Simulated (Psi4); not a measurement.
**SnNH5 (SMILES [NH2][SnH3]): MP2/def2-TZVP (density fitting, core potential, density fitting for correlation)**

Aim: the energy change on altering one bond length of SnNH5 at MP2/def2-TZVP (density fitting, core potential, density fitting for correlation), from 2 runs. 

The calculation is run with Psi4 1.11.

2 further runs of the same task are left out: 1 that didn't finish, 1 set aside as unsound or not needed.

**1. Starting point**

SnNH5: 7 atoms, total charge 0, spin state singlet. As SMILES, `[NH2][SnH3]`. The coordinates come from a PBE0-D4/def2-TZVP relaxation.

Bond lengths: N1–Sn2 2.032 Å, N1–H3 1.012 Å, N1–H4 1.012 Å, Sn2–H5 1.704 Å, Sn2–H6 1.704 Å, Sn2–H7 1.717 Å. Angles: N1–Sn2–H5 105.9°, N1–Sn2–H6 105.9°, N1–Sn2–H7 113.4°, Sn2–N1–H3 112.9°, Sn2–N1–H4 112.9°, H5–Sn2–H6 112.1°, H5–Sn2–H7 109.7°, H6–Sn2–H7 109.7°, H3–N1–H4 107.1°.

**2. Energy and gradient at MP2/def2-TZVP (density fitting, core potential, density fitting for correlation)**

Input file h5nsn.inp:

```
memory 1.6 GB

molecule {
  0 1
  N
  Sn 1 R2
  H 1 R3 2 A3
  H 1 R4 3 A4 2 D4
  H 2 R5 1 A5 4 D5
  H 2 R6 5 A6 1 D6
  H 2 R7 5 A7 6 D7

  R2 = 2.032451
  R3 = 1.012421
  A3 = 112.92364
  R4 = 1.01239
  A4 = 107.14201
  D4 = -124.97741
  R5 = 1.704343
  A5 = 105.88149
  D5 = -178.84619
  R6 = 1.704346
  A6 = 112.11193
  D6 = -115.01111
  R7 = 1.71677
  A7 = 109.74621
  D7 = -122.22118
  no_reorient
  no_com
}

set globals {
  basis def2-TZVP
  reference rhf
  scf_type df
  num_frozen_docc 5
  mp2_type df
}

e_tot, wfn = gradient("mp2", return_wfn=True)
```

On the command line:

```bash
$ psi4 h5nsn.inp h5nsn.out -n 1
```

h5nsn.out:

```text
[...]
    !!!  WARNING: ECP capability is in beta. Please check occupations closely.  !!!
[...]
  Running in c1 symmetry.
[...]
  Nuclear repulsion =   82.274394441195469
[...]
  Multiplicity = 1
[...]
  Nalpha       = 17
  Nbeta        = 17
[...]
    Number of basis functions: 111
[...]
 WARNING: Atomic UHF is not converging! Try casting from a smaller basis or call Rob at CCMST.
   -------------------------
[...]
   @DF-RHF iter   1:  -270.54575799119550   -1.76409e+00   5.58751e-03 ADIIS/DIIS
[...]
   @DF-RHF iter  15:  -270.71123013398773   -1.70530e-13   9.27960e-11 DIIS
[...]
    Orbital Energies [Eh]
    ---------------------
    Doubly Occupied:
       1A    -15.533110     2A     -5.858918     3A     -4.048801
       4A     -4.048753     5A     -4.048134     6A     -1.324682
       7A     -1.318861     8A     -1.318670     9A     -1.312559
      10A     -1.311819    11A     -1.099826    12A     -0.670544
      13A     -0.630194    14A     -0.501622    15A     -0.450058
      16A     -0.447324    17A     -0.391260
[...]
  @DF-RHF Final Energy:  -270.71123013398773
   => Energetics <=
    Nuclear Repulsion Energy =             82.2743944411954686
    One-Electron Energy =                -617.3409741731670692
    Two-Electron Energy =                 264.3553495979838885
    Total Energy =                       -270.7112301339877263
[...]
 Multipole Moments:
 ------------------------------------------------------------------------------------
     Multipole            Electronic (a.u.)      Nuclear  (a.u.)        Total (a.u.)
 ------------------------------------------------------------------------------------
 L = 1.  Multiply by 2.5417464519 to convert [e a0] to [Debye]
 Dipole X            :         -0.6017050            1.0242755            0.4225706
 Dipole Y            :         -0.3355737            0.5709498            0.2353761
 Dipole Z            :         18.3915774          -18.3351936            0.0563838
 Magnitude           :                                                    0.4869773
[...]
  -Total Gradient:
     Atom            X                  Y                   Z
    ------   -----------------  -----------------  -----------------
       1        0.001880720061     0.001016769376    -0.004269902914
       2       -0.000282256330    -0.000151812878    -0.002240069736
       3        0.000033941086    -0.001954801534     0.000585460204
       4       -0.001662305545     0.001074430354     0.000592985174
       5       -0.004432263682     0.002629848030     0.001588878355
       6       -0.000122050695    -0.005152780464     0.001587645487
       7        0.004584215106     0.002538347116     0.002155003430
[...]
```

It took 6.3 s on 1 thread of Intel Xeon 6975P-C (Granite Rapids), shared host; peak memory 0.29 GiB.

**3. The distorted shape**

Input file h5nsn.sdf:

```

     RDKit          3D

  7  6  0  0  0  0  0  0  0  0999 V2000
   -0.5992   -1.0511    0.2332 N   0  0  0  0  0  0  0  0  0  0  0  0
    0.0372    0.8626   -0.0190 Sn  0  0  0  0  0  4  0  0  0  0  0  0
   -0.0018   -1.8445   -0.4665 H   0  0  0  0  0  0  0  0  0  0  0  0
   -0.5133   -1.3727    1.1893 H   0  0  0  0  0  0  0  0  0  0  0  0
   -0.2154    1.2250   -1.6651 H   0  0  0  0  0  0  0  0  0  0  0  0
   -0.9359    1.8166    1.0046 H   0  0  0  0  0  0  0  0  0  0  0  0
    1.6921    1.0893    0.3775 H   0  0  0  0  0  0  0  0  0  0  0  0
  2  1  1  0
  3  1  1  0
  4  1  1  0
  5  2  1  0
  6  2  1  0
  7  2  1  0
M  END
$$$$
```

Input file run.py:

```python
import psi4
from rdkit import Chem

psi4.set_memory('1600 MB')
psi4.set_num_threads(1)
psi4.core.set_output_file('output.dat', False)

rd = Chem.SDMolSupplier('h5nsn.sdf', removeHs=False, sanitize=False)[0]
xyz = rd.GetConformer().GetPositions()
atoms = '\n'.join(f'{a.GetSymbol()} {x:.4f} {y:.4f} {z:.4f}' for a, (x, y, z) in zip(rd.GetAtoms(), xyz))
m = psi4.geometry('0 1\n' + atoms + '\nno_reorient\nno_com')

psi4.set_options(dict(basis='def2-TZVP', reference='rhf', scf_type='df', num_frozen_docc=5, mp2_type='df'))

result, w = psi4.gradient('mp2', molecule=m, return_wfn=True)
print('gradient / Eh bohr^-1')
print(result.np.round(6))
print(f'energy = {w.energy():.10f} Eh')
```

On the command line:

```bash
$ python run.py
```

output.dat:

```text
[...]
    !!!  WARNING: ECP capability is in beta. Please check occupations closely.  !!!
[...]
  Running in c1 symmetry.
[...]
  Nuclear repulsion =   81.384799729993603
[...]
  Multiplicity = 1
[...]
  Nalpha       = 17
  Nbeta        = 17
[...]
    Number of basis functions: 111
[...]
 WARNING: Atomic UHF is not converging! Try casting from a smaller basis or call Rob at CCMST.
   -------------------------
[...]
   @DF-RHF iter   1:  -270.51417209991001   -1.82000e+00   5.49662e-03 DIIS/ADIIS
[...]
   @DF-RHF iter  16:  -270.68398406382312    5.68434e-14   3.27146e-11 DIIS
[...]
    Orbital Energies [Eh]
    ---------------------
    Doubly Occupied:
       1A    -15.553579     2A     -5.859220     3A     -4.049078
       4A     -4.049025     5A     -4.048509     6A     -1.324757
       7A     -1.319125     8A     -1.318982     9A     -1.312806
      10A     -1.312162    11A     -1.071826    12A     -0.668632
      13A     -0.591670    14A     -0.493491    15A     -0.449423
      16A     -0.445908    17A     -0.390310
[...]
  @DF-RHF Final Energy:  -270.68398406382312
   => Energetics <=
    Nuclear Repulsion Energy =             81.3847997299936026
    One-Electron Energy =                -615.6205614436439646
    Two-Electron Energy =                 263.5517776498272724
    Total Energy =                       -270.6839840638231180
[...]
 Multipole Moments:
 ------------------------------------------------------------------------------------
     Multipole            Electronic (a.u.)      Nuclear  (a.u.)        Total (a.u.)
 ------------------------------------------------------------------------------------
 L = 1.  Multiply by 2.5417464519 to convert [e a0] to [Debye]
 Dipole X            :          6.7911684           -6.3311494            0.4600190
 Dipole Y            :        -23.7502319           23.6843155           -0.0659164
 Dipole Z            :         -2.9890241            3.1259850            0.1369608
 Magnitude           :                                                    0.4844798
[...]
  -Total Gradient:
     Atom            X                  Y                   Z
    ------   -----------------  -----------------  -----------------
       1       -0.038397273526     0.054414527808     0.058984378950
       2       -0.003508935177    -0.001755906797     0.001414871812
       3        0.043765247769    -0.062062632364    -0.057450712128
       4       -0.003890962465     0.004624990199    -0.002076918283
       5       -0.000655546960     0.001224890304    -0.005199500313
       6       -0.002668433056     0.003304772126     0.002975978200
       7        0.005355903415     0.000249358727     0.001351901761
[...]
```

On the terminal:

```text
gradient / Eh bohr^-1
[[-0.038397  0.054415  0.058984]
 [-0.003509 -0.001756  0.001415]
 [ 0.043765 -0.062063 -0.057451]
 [-0.003891  0.004625 -0.002077]
 [-0.000656  0.001225 -0.0052  ]
 [-0.002668  0.003305  0.002976]
 [ 0.005356  0.000249  0.001352]]
energy = -271.2335303734 Eh
```

It took 6.6 s on 1 thread of Intel Xeon 6975P-C (Granite Rapids), shared host; peak memory 0.33 GiB.

**4. What came out**

At MP2/def2-TZVP (density fitting, core potential, density fitting for correlation), 5 core orbitals frozen:

| quantity | value |
| --- | --- |
| first shape: total energy | -271.25550 Eh |
| first shape: correlation energy (5 core orbitals frozen) | -544.3 mEh |
| first shape: largest force on an atom | 0.291 eV/Å |
| distorted shape: total energy | -271.23353 Eh |
| distorted shape: correlation energy (5 core orbitals frozen) | -549.5 mEh |
| distorted shape: largest force on an atom | 4.897 eV/Å |
| energy change with the N1–H3 bond stretched from 1.012 to 1.215 Å | 0.598 eV |

In words: With the N1–H3 bond stretched from 1.012 to 1.215 Å the energy rises by 0.60 eV (57.7 kJ/mol). The first shape isn't relaxed at this level, so the change isn't measured from a minimum. The largest force (first shape) is 0.29 eV/Å: the shape isn't a stationary point for this species at this level.
